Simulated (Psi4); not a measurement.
# SCAN/cc-pVDZ (sweep point 5) run of GaNH4 (GaH2(NH2))

Aim: the vertical electron affinity of GaNH4 (GaH2(NH2)) at SCAN/cc-pVDZ (sweep point 5), from 2 runs. Input form: a Python script.

The calculation is run with Psi4 1.11.

4 further runs of the same task are left out: 4 set aside as unsound or not needed.

## Step 1: The structure to begin with

GaNH4 has 6 atoms, charge 0, and is taken as a singlet. As SMILES, `[H][Ga]([H])[NH2]`. Geometry: a GFN2-xTB relaxation, a rough one for these elements and not checked as a minimum.

Bond lengths: Ga1–N4 1.802 Å, Ga1–H2 1.547 Å, Ga1–H3 1.547 Å, N4–H5 1.013 Å, N4–H6 1.014 Å. Angles: Ga1–N4–H5 125.6°, Ga1–N4–H6 126.0°, H2–Ga1–N4 119.2°, H3–Ga1–N4 119.0°, H5–N4–H6 108.4°, H2–Ga1–H3 121.8°.

## Step 2: The energy at SCAN/cc-pVDZ (sweep point 5)

File gah4n.py:

```python
import psi4

psi4.set_memory(1600000000)
psi4.set_num_threads(1)
psi4.set_output_file('output.dat', False)

molecule = psi4.geometry("""
0 1
Ga     0.80133836     1.38603852     0.01445640
H      3.57165796     1.42502357     0.94762206
H     -0.55057171     3.81395865    -0.89601364
N     -0.90366703    -1.56053583    -0.00236216
H     -2.71311759    -1.79733741    -0.58218682
H     -0.20564000    -3.26714750     0.51848416
units bohr
symmetry c1
""")

psi4.set_options(dict(basis='cc-pVDZ', puream=True, scf_type='pk', dft_radial_points=75, dft_spherical_points=302))

e_tot, wfn = psi4.energy('SCAN', return_wfn=True)
print('E =', round(e_tot, 9))
for k, v in sorted(psi4.core.scalar_variables().items()):
    print(f'{k:45s} {v:18.10f}')
```

Command:

```console
$ python gah4n.py
```

output.dat:

```text
[...]
  Running in c1 symmetry.
[...]
  Nuclear repulsion =  108.906552836141557
[...]
  Multiplicity = 1
[...]
  Nalpha       = 21
  Nbeta        = 21
[...]
    Number of basis functions: 61
[...]
   @RKS iter   1: -1981.38508002009280   -2.87193e+00   1.86207e-02 DIIS/ADIIS
[...]
   @RKS iter   9: -1982.18071037753043   -1.18891e-08   1.20655e-07 DIIS
[...]
    Orbital Energies [Eh]
    ---------------------
    Doubly Occupied:
       1A   -372.117307     2A    -45.881580     3A    -40.552478
       4A    -40.548762     5A    -40.548503     6A    -14.145669
       7A     -5.460400     8A     -3.719962     9A     -3.709802
      10A     -3.709277    11A     -0.810778    12A     -0.757443
      13A     -0.754714    14A     -0.753778    15A     -0.752779
      16A     -0.738693    17A     -0.435974    18A     -0.432454
      19A     -0.318442    20A     -0.268763    21A     -0.228810
[...]
  @RKS Final Energy: -1982.18071037753043
   => Energetics <=
    Nuclear Repulsion Energy =            108.9065528361415573
    One-Electron Energy =               -2977.1060839541373753
    Two-Electron Energy =                 969.6361283859374680
    DFT Exchange-Correlation Energy =     -83.6173076454720956
    Empirical Dispersion Energy =           0.0000000000000000
    VV10 Nonlocal Energy =                  0.0000000000000000
    Total Energy =                      -1982.1807103775304313
[...]
 Multipole Moments:
 ------------------------------------------------------------------------------------
     Multipole            Electronic (a.u.)      Nuclear  (a.u.)        Total (a.u.)
 ------------------------------------------------------------------------------------
 L = 1.  Multiply by 2.5417464519 to convert [e a0] to [Debye]
 Dipole X            :          1.7123979           -1.9963096           -0.2839116
 Dipole Y            :          2.9528354           -3.4536159           -0.5007805
 Dipole Z            :          0.0233792           -0.0398680           -0.0164888
 Magnitude           :                                                    0.5758983
[...]
```

On the terminal:

```text
E = -1982.180710378
CURRENT ENERGY                                  -1982.1807103775
CURRENT REFERENCE ENERGY                        -1982.1807103775
DD SOLVATION ENERGY                                 0.0000000000
DFT FUNCTIONAL TOTAL ENERGY                     -1982.1807103775
DFT TOTAL ENERGY                                -1982.1807103775
DFT VV10 ENERGY                                     0.0000000000
DFT XC ENERGY                                     -83.6173076455
GRID ELECTRONS ALPHA                               21.0000030807
GRID ELECTRONS BETA                                21.0000030807
GRID ELECTRONS TOTAL                               42.0000061615
NUCLEAR REPULSION ENERGY                          108.9065528361
ONE-ELECTRON ENERGY                             -2977.1060839541
PCM POLARIZATION ENERGY                             0.0000000000
PE ENERGY                                           0.0000000000
SCF ITERATION ENERGY                            -1982.1807103775
SCF ITERATIONS                                      9.0000000000
SCF TOTAL ENERGY                                -1982.1807103775
TWO-ELECTRON ENERGY                               969.6361283859
XC GRID RADIAL POINTS                              75.0000000000
XC GRID SPHERICAL POINTS                          302.0000000000
XC GRID TOTAL POINTS                           130883.0000000000
```

Run time: 16 s. Hardware: 1 thread of Intel Xeon Platinum 8259CL at 2.50GHz (Skylake/Cascade Lake), shared host; peak memory 0.98 GiB.

## Step 3: The doublet anion at the same level

File calc.py:

```python
import psi4

psi4.set_memory('1600 MB')
psi4.set_num_threads(1)
psi4.core.set_output_file('run.log', False)

mol = psi4.geometry("""
-1 2
Ga     0.80133836     1.38603852     0.01445640
H      3.57165796     1.42502357     0.94762206
H     -0.55057171     3.81395865    -0.89601364
N     -0.90366703    -1.56053583    -0.00236216
H     -2.71311759    -1.79733741    -0.58218682
H     -0.20564000    -3.26714750     0.51848416
units au
symmetry c1
""")

psi4.set_options({
    'basis': 'cc-pVDZ',
    'reference': 'uks',
    'puream': True,
    'scf_type': 'pk',
    'dft_radial_points': 75,
    'dft_spherical_points': 302,
    'maxiter': 150,
})

result = psi4.energy("scan", molecule=mol)
print(f'total energy {result:.8f} hartree = {result * 27.211386:.5f} eV')
```

Command:

```console
$ python calc.py
```

run.log:

```text
[...]
  Running in c1 symmetry.
[...]
  Nuclear repulsion =  108.906552836141557
[...]
  Multiplicity = 2
[...]
  Nalpha       = 22
  Nbeta        = 21
[...]
    Number of basis functions: 61
[...]
   @UKS iter   1: -1981.02148385086139   -2.50834e+00   2.03776e-02 ADIIS/DIIS
[...]
   @UKS iter  10: -1982.13947652403021   -6.48083e-09   6.51747e-07 DIIS
[...]
   @S^2 Observed:                7.550792427E-01
[...]
    Orbital Energies [Eh]
    ---------------------
    Alpha Occupied:
       1A   -371.876134     2A    -45.639985     3A    -40.309558
       4A    -40.308087     5A    -40.307537     6A    -13.923942
       7A     -5.217420     8A     -3.471849     9A     -3.469164
      10A     -3.469081    11A     -0.593789    12A     -0.513947
      13A     -0.513403    14A     -0.510316    15A     -0.509747
      16A     -0.504677    17A     -0.231564    18A     -0.213423
      19A     -0.101550    20A     -0.054220    21A     -0.020746
      22A      0.132012
    Alpha Virtual:
      23A      0.205382    24A      0.249870    25A      0.280304
[...]
  @UKS Final Energy: -1982.13947652403021
   => Energetics <=
    Nuclear Repulsion Energy =            108.9065528361415573
    One-Electron Energy =               -2986.8482854674584814
    Two-Electron Energy =                 979.6280892450735109
    DFT Exchange-Correlation Energy =     -83.8258331377870718
    Empirical Dispersion Energy =           0.0000000000000000
    VV10 Nonlocal Energy =                  0.0000000000000000
    Total Energy =                      -1982.1394765240302149
[...]
 Multipole Moments:
 ------------------------------------------------------------------------------------
     Multipole            Electronic (a.u.)      Nuclear  (a.u.)        Total (a.u.)
 ------------------------------------------------------------------------------------
 L = 1.  Multiply by 2.5417464519 to convert [e a0] to [Debye]
 Dipole X            :          1.4949158           -1.9963096           -0.5013937
 Dipole Y            :          2.5817328           -3.4536159           -0.8718830
 Dipole Z            :          0.0278466           -0.0398680           -0.0120214
 Magnitude           :                                                    1.0058430
[...]
```

Standard output:

```text
total energy -1982.13947652 hartree = -53936.76240 eV
```

Run time: 23 s. Hardware: 1 thread of Intel Xeon Platinum 8259CL at 2.50GHz (Skylake/Cascade Lake), shared host; peak memory 0.98 GiB.

## Step 4: Outcome

Level: SCAN/cc-pVDZ (sweep point 5).

| quantity | value |
| --- | --- |
| singlet GaNH4: total energy | -1982.18071 Eh |
| singlet GaNH4: dipole moment | 1.46 D |
| singlet GaNH4: HOMO energy | -6.23 eV |
| singlet GaNH4: LUMO energy | -1.08 eV |
| singlet GaNH4: HOMO–LUMO gap | 5.15 eV |
| doublet anion: total energy | -1982.13948 Eh |
| doublet anion: HOMO energy (highest over α and β) | 3.59 eV |
| doublet anion: LUMO energy (lowest over α and β) | 5.24 eV |
| doublet anion: ⟨S²⟩ | 0.755 |
| vertical electron affinity (to the doublet anion) | -1.122 eV |

In words: The anion lies 1.12 eV (108 kJ/mol) above the neutral: the electron isn't bound at this level, and such a value depends on the basis. Without diffuse functions anions come out too high. The HOMO (doublet anion) lies at positive energy, 3.59 eV, as semi-local functionals often give for anions; only total energies tell whether the electron is bound.
